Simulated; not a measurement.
# H₃LiMgSi with the probe H2: a probe moved round a molecule

How does the energy of H₃LiMgSi (SMILES [Li][SiH2][MgH]) with the probe H2 change over two coordinates at once? A grid of runs gives the map.

Program: an electronic-structure code. Level of theory: RKS PBE0-D4/def2-SVPD. These are calculated values, not measurements.

## Step 1: The system as given

SMILES `[Li][SiH2][MgH]`, 6 atoms, charge 0, spin multiplicity 1.

Atoms are counted from 1 here; the program's logs count them from 0.

Bond lengths: Li1–Si2 2.438 Å, Si2–Mg3 2.566 Å, Si2–H4 1.532 Å, Si2–H5 1.532 Å, Mg3–H6 1.736 Å. Angles: Li1–Si2–Mg3 128.4°, Li1–Si2–H4 111.4°, Li1–Si2–H5 111.3°, Mg3–Si2–H4 100.7°, Mg3–Si2–H5 100.8°, H4–Si2–H5 100.4°, Si2–Mg3–H6 176.7°.

Coordinates:

```mol
H3LiMgSi
  3D, bonds by distance, orders not assigned

  6  5  0  0  0  0  0  0  0  0999 V2000
   -2.9056   -0.5844    0.3472 Li  0  0
   -0.6352   -0.1816   -0.4460 Si  0  0
    1.4510    0.4040    0.9282 Mg  0  0
   -0.1121   -1.3633   -1.2690 H   0  0
   -0.6031    0.9280   -1.5019 H   0  0
    2.8050    0.7974    1.9415 H   0  0
  1  2  8  0
  2  3  8  0
  2  4  8  0
  2  5  8  0
  3  6  8  0
M  END
```

This geometry comes from a loose relaxation at PBE in a small basis, which is not shown.

## Step 2: Relaxing the molecule

Input file input.yaml:

```yaml
crystal:
  periodic: [false, false, false]
  atoms:
    - { symbol: Li, position_ang: [-2.905649, -0.584378, 0.347171] }
    - { symbol: Si, position_ang: [-0.635213, -0.181645, -0.445986] }
    - { symbol: Mg, position_ang: [1.45101, 0.403967, 0.928231] }
    - { symbol: H, position_ang: [-0.112092, -1.363262, -1.269021] }
    - { symbol: H, position_ang: [-0.603082, 0.927963, -1.501862] }
    - { symbol: H, position_ang: [2.805015, 0.797354, 1.941456] }
basis:
  gaussian: { orbitals: def2-SVPD }
hamiltonian:
  xc: pbe0
  dispersion: d4
output:
  forces: true
relax:
  f_tol: 0.003
  max_steps: 120
```

The run is started by

```
$ dft run input.yaml --threads 1 --pin off --max-ram 2560MiB --backend cpu --events-out ev --progress --plain --runs-dir out
```

The log of the run (excerpt; [...] marks lines left out):

```text
Warning: RAYON_NUM_THREADS=1 ignored (pool sized by the plan → 1); use --threads N
[...]
Functional definition: PBE0
[...]
859 factors; integrals over basis functions are off by at most 2.3e-4 eV
[...]
mean field -13563.28496322 eV, -498.4415288736 hartree, gradient 3.7e-5 eV, S^2 0.000000; 0 other end points of the search recorded, 0 dependent functions left out
[...]
reference -13563.28501998 eV, -498.4415309593 hartree; 16, 16 occupied and 65, 65 virtual orbitals, 859 factors
relax step   1: F+E_penalty+E_count = -13563.37320840 eV  Δ(F+E_penalty+E_count) = +0.000e0 eV  max|allowed force component| = 1.804e-1 eV/Å  Δτ_max = 0.0000 Å  (23 SCF iters, accepted)
[...]
relax step   5: F+E_penalty+E_count = -13563.37556028 eV  Δ(F+E_penalty+E_count) = -3.989e-6 eV  max|allowed force component| = 4.696e-3 eV/Å  Δτ_max = 0.0127 Å  (24 SCF iters, accepted)
[...]
relax step   6: F+E_penalty+E_count = -13563.37557667 eV  Δ(F+E_penalty+E_count) = -1.640e-5 eV  max|allowed force component| = 6.090e-4 eV/Å  Δτ_max = 0.0045 Å  (25 SCF iters, accepted)
859 factors; integrals over basis functions are off by at most 2.3e-4 eV
mean field -13563.28730986 eV, -498.4416151109 hartree, gradient 7.4e-5 eV, S^2 0.000000; 1 other end points of the search recorded, 0 dependent functions left out
[...]
reference -13563.28736638 eV, -498.4416171882 hartree; 16, 16 occupied and 65, 65 virtual orbitals, 859 factors
Total energy: -13563.37563320 eV, -498.4448609338 hartree
Atom 0 at    -2.888601    -0.579038     0.369900 Å, force     0.000235    -0.000024     0.000021 eV/Å
Atom 1 at    -0.625110    -0.180719    -0.460482 Å, force    -0.000609    -0.000041    -0.000148 eV/Å
Atom 2 at     1.444299     0.402771     0.927970 Å, force    -0.000009     0.000301    -0.000004 eV/Å
Atom 3 at    -0.113644    -1.359559    -1.274714 Å, force     0.000061     0.000309     0.000033 eV/Å
Atom 4 at    -0.601083     0.923352    -1.506791 Å, force     0.000274    -0.000354     0.000099 eV/Å
Atom 5 at     2.784128     0.793193     1.944106 Å, force     0.000048    -0.000190    -0.000001 eV/Å
Dipole moment:    -1.446652    -0.267937     0.402714 e Å
```

Wall time 21 s (1 thread of AMD EPYC 7R43 (Zen 3), shared host); peak memory 0.16 GiB.

Energy and force along the way:

```tsv
step	energy from step 1 (eV)	largest force component (eV/Å)
1	0.0000	0.1804
2	-0.0021	0.0657
3	-0.0023	0.0033
4	-0.0023	0.0050
5	-0.0024	0.0047
6	-0.0024	0.0006
```

Bonds that changed most:

```tsv
bond	before (Å)	after (Å)	change (Å)
Si2–H4	1.532	1.521	-0.011
Si2–H5	1.532	1.521	-0.011
Mg3–H6	1.736	1.726	-0.010
Si2–Mg3	2.566	2.559	-0.006
Li1–Si2	2.438	2.444	+0.005
```

## Step 3: The part H₂ alone

Input file input.yaml:

```yaml
crystal:
  periodic: [false, false, false]
  atoms:
    - { symbol: H, position_ang: [0.0, 0.0, -0.02378] }
    - { symbol: H, position_ang: [0.0, 0.0, 0.74378] }
basis:
  gaussian: { orbitals: def2-SVPD }
hamiltonian:
  xc: pbe0
  dispersion: d4
output:
  forces: true
relax:
  f_tol: 0.003
  max_steps: 120
```

The run is started by

```
$ dft run input.yaml --threads 1 --pin off --max-ram 2560MiB --backend cpu --events-out ev --progress --plain --runs-dir out
```

The log of the run (excerpt; [...] marks lines left out):

```text
Warning: RAYON_NUM_THREADS=1 ignored (pool sized by the plan → 1); use --threads N
[...]
Functional definition: PBE0
[...]
128 factors; their error is unknown
[...]
mean field -31.66711906 eV, -1.1637451608 hartree, gradient 3.2e-5 eV, S^2 0.000000; 0 other end points of the search recorded, 0 dependent functions left out
[...]
reference -31.66712991 eV, -1.1637455595 hartree; 1, 1 occupied and 15, 15 virtual orbitals, 128 factors
relax step   1: F+E_penalty+E_count = -31.66873680 eV  Δ(F+E_penalty+E_count) = +0.000e0 eV  max|allowed force component| = 2.490e-1 eV/Å  Δτ_max = 0.0000 Å  (16 SCF iters, accepted)
[...]
relax step   2: F+E_penalty+E_count = -31.66963286 eV  Δ(F+E_penalty+E_count) = -8.961e-4 eV  max|allowed force component| = 1.326e-2 eV/Å  Δτ_max = 0.0038 Å  (16 SCF iters, accepted)
[...]
relax step   3: F+E_penalty+E_count = -31.66963533 eV  Δ(F+E_penalty+E_count) = -2.469e-6 eV  max|allowed force component| = 2.594e-5 eV/Å  Δτ_max = 0.0002 Å  (11 SCF iters, accepted)
128 factors; their error is unknown
[...]
mean field -31.66802246 eV, -1.1637783600 hartree, gradient 1.6e-5 eV, S^2 0.000000; 1 other end points of the search recorded, 0 dependent functions left out
[...]
reference -31.66803327 eV, -1.1637787575 hartree; 1, 1 occupied and 15, 15 virtual orbitals, 128 factors
Total energy: -31.66964615 eV, -1.1638380294 hartree
Atom 0 at     0.000000     0.000000    -0.020199 Å, force    -0.000000     0.000000     0.000026 eV/Å
Atom 1 at    -0.000000    -0.000000     0.740199 Å, force    -0.000000    -0.000000    -0.000026 eV/Å
Dipole moment:    -0.000000    -0.000000    -0.000000 e Å
```

Wall time 0.23 s (1 thread of AMD EPYC 7R43 (Zen 3), shared host); peak memory 0.083 GiB.

Relaxation path:

```tsv
step	energy from step 1 (eV)	largest force component (eV/Å)
1	0.0000	0.2490
2	-0.0009	0.0133
3	-0.0009	0.0000
```

The bond:

```tsv
bond	before (Å)	after (Å)	change (Å)
H1–H2	0.768	0.760	-0.007
```

## Step 4: The grid

The probe is moved over a plane parallel to the molecule's main plane, 2.87 Å above it (x and y are the axes of that plane, centred on the molecule).

- x of the probe's H atom: 17 values from −5.20 to 5.20 Å
- y of the probe's H atom: 11 values from −3.25 to 3.25 Å

Nothing else is relaxed (molecule and probe rigid, the probe upright with H nearest the plane). Energies count from molecule and probe far apart, each relaxed in its own basis (no counterpoise correction). Points are written as (first, second).

The probe H2 moves over a plane: parallel to the molecule's main plane, 2.87 Å above it. The molecule is turned into the frame of its main axes, as the inputs below show.

Below, 3 of the grid's runs; all are launched alike.

## Step 5: The run at (2.60 Å, −1.30 Å)

Input file input.yaml:

```yaml
crystal:
  periodic: [false, false, false]
  atoms:
    - { symbol: Li, position_ang: [2.215297, -0.383464, 0.0] }
    - { symbol: Si, position_ang: [0.047001, 0.743513, 0.0] }
    - { symbol: Mg, position_ang: [-2.262298, -0.360049, 0.0] }
    - { symbol: H, position_ang: [-0.082944, 1.704054, 1.17248] }
    - { symbol: H, position_ang: [-0.082915, 1.702978, -1.173396] }
    - { symbol: H, position_ang: [-3.775432, -1.191032, -0.000658] }
    - { symbol: H, position_ang: [2.6, -1.3, 2.87] }
    - { symbol: H, position_ang: [2.6, -1.3, 3.630398] }
basis:
  gaussian: { orbitals: def2-SVPD }
hamiltonian:
  xc: pbe0
  dispersion: d4
output:
  forces: true
```

The run is started by

```
$ dft run input.yaml --threads 1 --pin off --max-ram 2560MiB --backend cpu --events-out ev --progress --plain --runs-dir out
```

The log of the run (excerpt; [...] marks lines left out):

```text
Warning: RAYON_NUM_THREADS=1 ignored (pool sized by the plan → 1); use --threads N
[...]
Functional definition: PBE0
[...]
948 factors; integrals over basis functions are off by at most 1.4e-3 eV
[...]
mean field -13594.95672507 eV, -499.6054446538 hartree, gradient 7.0e-6 eV, S^2 0.000000; 0 other end points of the search recorded, 0 dependent functions left out
[...]
reference -13594.95678803 eV, -499.6054469675 hartree; 17, 17 occupied and 80, 80 virtual orbitals, 948 factors
Total energy: -13595.05374009 eV, -499.6090098898 hartree
Atom 0 at     2.215297    -0.383464     0.000000 Å, force     0.005826     0.003928    -0.004619 eV/Å
Atom 1 at     0.047001     0.743513     0.000000 Å, force     0.001250    -0.002233     0.005526 eV/Å
Atom 2 at    -2.262298    -0.360049     0.000000 Å, force     0.001552    -0.001848     0.000690 eV/Å
Atom 3 at    -0.082944     1.704054     1.172480 Å, force     0.002754    -0.000293    -0.000636 eV/Å
Atom 4 at    -0.082915     1.702978    -1.173396 Å, force    -0.000357     0.000070    -0.000624 eV/Å
Atom 5 at    -3.775432    -1.191032    -0.000658 Å, force    -0.001485    -0.000411    -0.000044 eV/Å
Atom 6 at     2.600000    -1.300000     2.870000 Å, force    -0.024934    -0.001954     0.006467 eV/Å
Atom 7 at     2.600000    -1.300000     3.630398 Å, force     0.015394     0.002741    -0.006760 eV/Å
Dipole moment:     1.396195    -0.590109     0.034780 e Å
```

It took 3.5 s on 1 thread of AMD EPYC 7R43 (Zen 3), shared host; peak memory 0.17 GiB.

That is −68 cm⁻¹ from the zero.

## Step 6: Grid point (0.00 Å, −0.65 Å)

Edit input.yaml of step 5 so:

```diff
@@ -9,4 +9,4 @@
     - { symbol: H, position_ang: [-3.775432, -1.191032, -0.000658] }
-    - { symbol: H, position_ang: [2.6, -1.3, 2.87] }
-    - { symbol: H, position_ang: [2.6, -1.3, 3.630398] }
+    - { symbol: H, position_ang: [0.0, -0.65, 2.87] }
+    - { symbol: H, position_ang: [0.0, -0.65, 3.630398] }
 basis:
```

The run is started by

```
$ dft run input.yaml --threads 1 --pin off --max-ram 2560MiB --backend cpu --events-out ev --progress --plain --runs-dir out
```

The log of the run (excerpt; [...] marks lines left out):

```text
Warning: RAYON_NUM_THREADS=1 ignored (pool sized by the plan → 1); use --threads N
[...]
Functional definition: PBE0
[...]
948 factors; integrals over basis functions are off by at most 1.4e-3 eV
[...]
mean field -13594.98995681 eV, -499.6066658976 hartree, gradient 6.9e-5 eV, S^2 0.000000; 0 other end points of the search recorded, 0 dependent functions left out
[...]
reference -13594.99001807 eV, -499.6066681488 hartree; 17, 17 occupied and 80, 80 virtual orbitals, 948 factors
Total energy: -13595.10162764 eV, -499.6107697251 hartree
Atom 0 at     2.215297    -0.383464     0.000000 Å, force     0.005107    -0.005900     0.010235 eV/Å
Atom 1 at     0.047001     0.743513     0.000000 Å, force     0.002016     0.011609     0.012697 eV/Å
Atom 2 at    -2.262298    -0.360049     0.000000 Å, force    -0.010013    -0.007495     0.014566 eV/Å
Atom 3 at    -0.082944     1.704054     1.172480 Å, force     0.000520    -0.003153    -0.004020 eV/Å
Atom 4 at    -0.082915     1.702978    -1.173396 Å, force    -0.002563    -0.004911    -0.006956 eV/Å
Atom 5 at    -3.775432    -1.191032    -0.000658 Å, force     0.003029     0.002721    -0.004128 eV/Å
Atom 6 at     0.000000    -0.650000     2.870000 Å, force     0.004883     0.035370    -0.093294 eV/Å
Atom 7 at     0.000000    -0.650000     3.630398 Å, force    -0.002979    -0.028241     0.070900 eV/Å
Dipole moment:     1.402546    -0.576411    -0.022304 e Å
```

Wall time 3.7 s (1 thread of AMD EPYC 7R43 (Zen 3), shared host); peak memory 0.18 GiB.

On the map this point reads −454 cm⁻¹.

## Step 7: The run at (4.55 Å, −1.95 Å)

Edit input.yaml of step 6 so:

```diff
@@ -9,4 +9,4 @@
     - { symbol: H, position_ang: [-3.775432, -1.191032, -0.000658] }
-    - { symbol: H, position_ang: [0.0, -0.65, 2.87] }
-    - { symbol: H, position_ang: [0.0, -0.65, 3.630398] }
+    - { symbol: H, position_ang: [4.55, -1.95, 2.87] }
+    - { symbol: H, position_ang: [4.55, -1.95, 3.630398] }
 basis:
```

The run is started by

```
$ dft run input.yaml --threads 1 --pin off --max-ram 2560MiB --backend cpu --events-out ev --progress --plain --runs-dir out
```

The log of the run (excerpt; [...] marks lines left out):

```text
Warning: RAYON_NUM_THREADS=1 ignored (pool sized by the plan → 1); use --threads N
[...]
Functional definition: PBE0
[...]
948 factors; integrals over basis functions are off by at most 1.5e-3 eV
[...]
mean field -13594.95770513 eV, -499.6054806701 hartree, gradient 6.2e-6 eV, S^2 0.000000; 0 other end points of the search recorded, 0 dependent functions left out
[...]
reference -13594.95777008 eV, -499.6054830572 hartree; 17, 17 occupied and 80, 80 virtual orbitals, 948 factors
Total energy: -13595.04708463 eV, -499.6087653064 hartree
Atom 0 at     2.215297    -0.383464     0.000000 Å, force     0.002511    -0.001535     0.008023 eV/Å
Atom 1 at     0.047001     0.743513     0.000000 Å, force    -0.000108     0.001358     0.000277 eV/Å
Atom 2 at    -2.262298    -0.360049     0.000000 Å, force     0.000719    -0.000600    -0.000080 eV/Å
Atom 3 at    -0.082944     1.704054     1.172480 Å, force     0.000106     0.000089    -0.000892 eV/Å
Atom 4 at    -0.082915     1.702978    -1.173396 Å, force    -0.000047     0.000279     0.000050 eV/Å
Atom 5 at    -3.775432    -1.191032    -0.000658 Å, force    -0.001355    -0.000496     0.000088 eV/Å
Atom 6 at     4.550000    -1.950000     2.870000 Å, force     0.012904    -0.009361    -0.002337 eV/Å
Atom 7 at     4.550000    -1.950000     3.630398 Å, force    -0.014731     0.010265    -0.005129 eV/Å
Dipole moment:     1.410004    -0.596387     0.021731 e Å
```

It took 4.1 s on 1 thread of AMD EPYC 7R43 (Zen 3), shared host; peak memory 0.17 GiB.

On the map this point reads −15 cm⁻¹.

## Step 8: Energy over the grid

187 points were computed. Energies in cm⁻¹, from molecule and probe far apart, each relaxed in its own basis (no counterpoise correction); the table lists every other line.

```
y of the probe's H atom (Å) ↓, x of the probe's H atom (Å) →  −5.20  −3.90  −2.60  −1.30  0.00  1.30  2.60  3.90  5.20
                                                        3.25      1    −32   −118   −212  −206  −201  −108   −29     5
                                                        2.60    −14    −59   −163   −205   −78  −220  −159   −50    −3
                                                        1.95    −35    −88   −192   −155   187  −222  −203   −67   −10
                                                        1.30    −64   −115   −195   −182   178  −272  −220   −73   −14
                                                        0.65   −102   −146   −166   −277  −122  −351  −192   −63   −16
                                                        0.00   −142   −185   −126   −328  −390  −376  −132   −45   −15
                                                       −0.65   −173   −231   −124   −297  −454  −325   −84   −31   −12
                                                       −1.30   −181   −257   −163   −237  −361  −243   −68   −26    −9
                                                       −1.95   −161   −242   −185   −188  −241  −173   −65   −24    −5
                                                       −2.60   −121   −189   −162   −142  −151  −114   −52   −19     0
                                                       −3.25    −76   −124   −111    −90   −85   −64   −32   −10     5
```

On the same grid, dipole moment (D):

```
y of the probe's H atom (Å) ↓, x of the probe's H atom (Å) →  −5.20  −3.90  −2.60  −1.30  0.00  1.30  2.60  3.90  5.20
                                                        3.25   7.33   7.35   7.37   7.39  7.36  7.30  7.28  7.29  7.31
                                                        2.60   7.33   7.35   7.38   7.41  7.37  7.28  7.26  7.28  7.31
                                                        1.95   7.33   7.34   7.39   7.43  7.36  7.25  7.24  7.27  7.31
                                                        1.30   7.34   7.34   7.38   7.42  7.34  7.22  7.22  7.27  7.31
                                                        0.65   7.35   7.33   7.36   7.40  7.31  7.21  7.22  7.28  7.32
                                                        0.00   7.36   7.33   7.34   7.37  7.29  7.21  7.23  7.30  7.34
                                                       −0.65   7.36   7.33   7.32   7.35  7.28  7.22  7.26  7.33  7.35
                                                       −1.30   7.36   7.33   7.31   7.33  7.28  7.24  7.28  7.34  7.35
                                                       −1.95   7.36   7.33   7.30   7.32  7.28  7.26  7.30  7.35  7.36
                                                       −2.60   7.34   7.32   7.30   7.31  7.29  7.28  7.31  7.35  7.36
                                                       −3.25   7.33   7.31   7.30   7.31  7.30  7.29  7.32  7.34  7.35
```

On the same grid, charge on the probe (e):

| y of the probe's H atom (Å) ↓, x of the probe's H atom (Å) → | −5.20 | −3.90 | −2.60 | −1.30 | 0.00 | 1.30 | 2.60 | 3.90 | 5.20 |
| --- | --- | --- | --- | --- | --- | --- | --- | --- | --- |
| 3.25 | 0.003 | 0.005 | 0.005 | 0.011 | 0.025 | 0.009 | 0.006 | 0.005 | 0.003 |
| 2.60 | 0.005 | 0.007 | 0.007 | 0.022 | 0.068 | 0.017 | 0.009 | 0.007 | 0.004 |
| 1.95 | 0.006 | 0.008 | 0.009 | 0.023 | 0.089 | 0.022 | 0.012 | 0.009 | 0.006 |
| 1.30 | 0.008 | 0.010 | 0.010 | 0.012 | 0.031 | 0.021 | 0.013 | 0.010 | 0.007 |
| 0.65 | 0.008 | 0.010 | 0.009 | 0.013 | 0.030 | 0.020 | 0.011 | 0.011 | 0.008 |
| 0.00 | 0.008 | 0.008 | 0.006 | 0.023 | 0.045 | 0.019 | 0.007 | 0.011 | 0.008 |
| −0.65 | 0.006 | 0.005 | 0.003 | 0.025 | 0.041 | 0.016 | 0.006 | 0.012 | 0.008 |
| −1.30 | 0.005 | 0.004 | 0.005 | 0.016 | 0.023 | 0.011 | 0.009 | 0.012 | 0.008 |
| −1.95 | 0.005 | 0.005 | 0.008 | 0.010 | 0.012 | 0.010 | 0.012 | 0.011 | 0.007 |
| −2.60 | 0.005 | 0.006 | 0.009 | 0.008 | 0.008 | 0.010 | 0.011 | 0.009 | 0.006 |
| −3.25 | 0.004 | 0.006 | 0.008 | 0.007 | 0.007 | 0.009 | 0.009 | 0.007 | 0.004 |

Energy (cm⁻¹) at eleven even steps along the easiest path on the interpolated surface, from its minimum near (0.00 Å, −0.65 Å): −458, −451, −392, −296, −210, −170, −171, −192, −221, −248, −258.

## Step 9: Summary of results

| quantity | value |
| --- | --- |
| lowest point | (0.00 Å, −0.65 Å), −454 cm⁻¹ |
| highest computed point | (0.00 Å, 1.95 Å), 641 cm⁻¹ above the lowest |
| dipole moment (D) | 7.20 at (1.95 Å, 0.65 Å) to 7.43 at (−1.30 Å, 1.95 Å); 7.28 at the lowest point |
| charge on the probe (e) | 0.003 at (−5.20 Å, 3.25 Å) to 0.089 at (0.00 Å, 1.95 Å); 0.041 at the lowest point |
| time for the whole task | 13 min on 1 thread, shared host |

**Reading.** The lowest computed point is at (0.00 Å, −0.65 Å), −454 cm⁻¹ from molecule and probe far apart, each relaxed in its own basis (no counterpoise correction). The grid is coarse, so the true minimum lies between grid points and may sit elsewhere than the lowest one. There is a further well near (−3.90 Å, −1.30 Å) (197 cm⁻¹ above the lowest at that grid point). The highest computed point, (0.00 Å, 1.95 Å), lies 641 cm⁻¹ above the lowest. On the interpolated surface the easiest way out of the lowest well to the well at (−3.90 Å, −1.30 Å) passes a barrier of about 290 cm⁻¹. Near the minimum the curvatures are about 0.017 and 0.055 eV/Å² along the soft and the stiff direction. Without a counterpoise correction the wells come out somewhat too deep.
